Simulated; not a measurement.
# SbWN: lattice vibrations and screening, part 4 of 4

Aim: for SbWN, find the equilibrium cell, tighten the relaxation for response calculations and get the zone-centre modes.

DFT PBE+D3(BJ), scalar-relativistic, plane waves, PAW. Earlier steps stand in the parts before. This is a trial structure built by rule; it need not be a known or stable form of this composition.

## 6. Phonons at the zone centre

input.yaml

```yaml
crystal:
  lattice:
    - [1.6953169651, 0.9787917062, 4.9797551593]
    - [-1.6953169651, 0.9787917062, 4.9797551593]
    - [0.0, -1.9575834123, 4.9797551593]
  atoms:
    - { symbol: Sb, position: [0.2309951099, 0.2309951099, 0.2309951099] }
    - { symbol: W, position: [0.0432601017, 0.0432601017, 0.0432601017] }
    - { symbol: "N", position: [0.7257447884, 0.7257447884, 0.7257447884] }
basis:
  ecutwfc: 420
kpoints:
  mp_grid: { grid: [15, 15, 15] }
hamiltonian:
  xc: pbe
  dispersion: d3bj
scf:
  occupations: { method: fermi_dirac, width: 0.15 }
output:
  eigenvalues: true
phonons:
  method: dfpt
  eigenvectors: true
```

The program printed:

```text
Warning: RAYON_NUM_THREADS=1 ignored (pool sized by the plan → 1); use --threads N
Engine: dft, x86_64-unknown-linux-gnu
Pseudopotentials: kind: paw
Pseudopotential: Sb, paw, valence charge 15, recommended cutoff 420 eV (normal), Sb.paw
Pseudopotential: W, paw, valence charge 14, recommended cutoff 420 eV (normal), W.paw
Pseudopotential: N, paw, valence charge 5, recommended cutoff 420 eV (normal), N.paw
Functional definition: PBE
  parameter kappa = 0.804
  parameter beta = 0.06672455060314922
  exchange = pbe_x(kappa = kappa, mu = beta*pi^2/3)
  correlation = pbe_c(beta = beta)
Crystal: 3 atoms, lattice volume = 49.579 Å³
Basis set: ecut = 420 eV, 953 PW (Γ), exchange–correlation on 72×72×72 points (8 copies of the dense FFT grid, shifted against one another)
Bands: 21, of which v1, the nominal top of the filled ones, is band 17 counted from 1 (16 counted from 0)
Symmetry: 6 space group operations
k-points: 904 of 3375 (irreducible under 2 space group operations, time reversal used)
Non-local potential: Sb, projectors of the file, l = 0: 2, l = 1: 2, l = 2: 2, l = 3: 2
Non-local potential: W, projectors of the file, l = 0: 3, l = 1: 2, l = 2: 2, l = 3: 1
Non-local potential: N, projectors of the file, l = 0: 2, l = 1: 2, l = 2: 1
PAW form: soft (Blöchl's): semilocal exchange-correlation on the pseudo side does not see the compensation charge
PAW one-centre angular grid: Sb, 590 points (default); XC on 64 Gauss nodes
PAW one-centre angular grid: W, 590 points (default); XC on 64 Gauss nodes
PAW one-centre angular grid: N, 110 points (default); XC on 64 Gauss nodes
Initial density: superposition of atomic densities (neutral atoms: chi_scale 0, normalization atom), corrected by the library's trained network
Initial wavefunctions: pseudopotential atomic-orbital guess
Functional: x = pbe(κ = 0.804, μ = 0.2195149727645171), c = pbe(β = 0.06672455060314922)
SCF iter   1: F=—  HF=-17254.329743 eV  |F-HF|=—  |Δ(HF+E_count)|=         —  Δρ=7.49e-3  dr2=2.32e-2  ethr=1.77e-3  ⟨swp⟩=5.3  Hψ=93422  notcnv=0
preconditioner: auto → Kerker (q_TF=auto, 2.562 Å⁻¹)  [metal: Δε(μ)=0.012 eV  Ē_g=8.562 eV  σ=0.150 eV  W_gap=0.02  n_scr=16 (ndim 8)  ℏωp=21.1 eV  f_vac=0.000  D(μ)=1.48/eV (n_scr^D=14)]
SCF iter   2: F=—  HF=-17254.328866 eV  |F-HF|=—  |Δ(HF+E_count)|=   8.76e-4  Δρ=4.53e-3  dr2=1.01e-2  ethr=6.82e-5  ⟨swp⟩=1.0  Hψ=26216  notcnv=0
SCF iter   3: F=—  HF=-17254.327919 eV  |F-HF|=—  |Δ(HF+E_count)|=   9.47e-4  Δρ=7.06e-4  dr2=4.25e-4  ethr=2.98e-5  ⟨swp⟩=2.0  Hψ=24755  notcnv=0
SCF iter   4: F=—  HF=-17254.327861 eV  |F-HF|=—  |Δ(HF+E_count)|=   5.78e-5  Δρ=1.89e-4  dr2=2.12e-5  ethr=1.25e-6  ⟨swp⟩=2.0  Hψ=25383  notcnv=0
SCF iter   5: F=—  HF=-17254.327859 eV  |F-HF|=—  |Δ(HF+E_count)|=   2.27e-6  Δρ=6.38e-5  dr2=2.32e-6  ethr=6.22e-8  ⟨swp⟩=2.0  Hψ=30649  notcnv=0
SCF iter   6: F=—  HF=-17254.327859 eV  |F-HF|=—  |Δ(HF+E_count)|=   2.96e-7  Δρ=1.67e-5  dr2=1.66e-7  ethr=6.83e-9  ⟨swp⟩=2.0  Hψ=25336  notcnv=0
SCF iter   7: F=—  HF=-17254.327859 eV  |F-HF|=—  |Δ(HF+E_count)|=   4.43e-8  Δρ=5.34e-6  dr2=2.37e-8  ethr=4.89e-10  ⟨swp⟩=2.8  Hψ=32090  notcnv=0
SCF iter   8: F=—  HF=-17254.327859 eV  |F-HF|=—  |Δ(HF+E_count)|=   3.14e-9  Δρ=1.65e-6  dr2=2.09e-9  ethr=6.97e-11  ⟨swp⟩=2.2  Hψ=27339  notcnv=0
SCF iter   9: F=—  HF=-17254.327859 eV  |F-HF|=—  |Δ(HF+E_count)|=  4.00e-11  Δρ=5.07e-7  dr2=1.99e-10  ethr=6.15e-12  ⟨swp⟩=2.0  Hψ=30709  notcnv=0
SCF iter  10: F=-17254.327859 eV  HF=-17254.327859 eV  |F-HF|=3.64e-12  |Δ(HF+E_count)|=  1.82e-11  Δρ=1.33e-7  dr2=9.59e-12  ethr=1.00e-12  ⟨swp⟩=4.9  Hψ=98950  notcnv=0
SCF 1 converged in 10 iterations: F = -17254.327859 eV  dr2 = 9.59e-12
DFPT response loops at Γ: preconditioner auto → Kerker (q_TF=auto, 2.562 Å⁻¹) (partly filled bands, converged f_vac=0.000); β = 1.00, the filter's whole step (`scf.mixing.beta` (0.50) is not read by the response loops under this deck's `scf.mixing.preconditioner`; to damp them name `kerker` or `kerker_dos`, under which they read `scf.mixing.beta`, and type it under 1.00, their step now; both keys bind the ground state too); Broyden in place of MSR1
the response loops of the zone centre start from zero, take more passes and end by a threshold: the memory limit or budget leaves too little room for the subspace of the ground state's own states beside the solves, or none could be made (phonons.method)
```

It took 15 min on 1 thread of an x86-64 CPU, shared host.

Time ran out before the run ended; nothing from it is used below.

## 7. What came out

This closing draws on all 4 parts. Changes of volume or cell count from the first structure of part 1.

| quantity | value |
| --- | --- |
| relaxed cell (conventional) | a = 3.391 Å, b = 3.391 Å, c = 14.939 Å, α = 90.00°, β = 90.00°, γ = 120.00° |
| space group (0.01 Å) | R3m (No. 160) |
| volume | 16.53 Å³/atom |

The relaxed volume is 16.7 % smaller than at the start. 1 run did not end normally (timeout), so the aim is met only in part. The cell is at rest to the tight thresholds. The runs treat Sb, W without spin-orbit coupling. Near these geometries the D3 coefficients change with coordination, as the log warns; steps in energy, slope or pressure can stem from that.
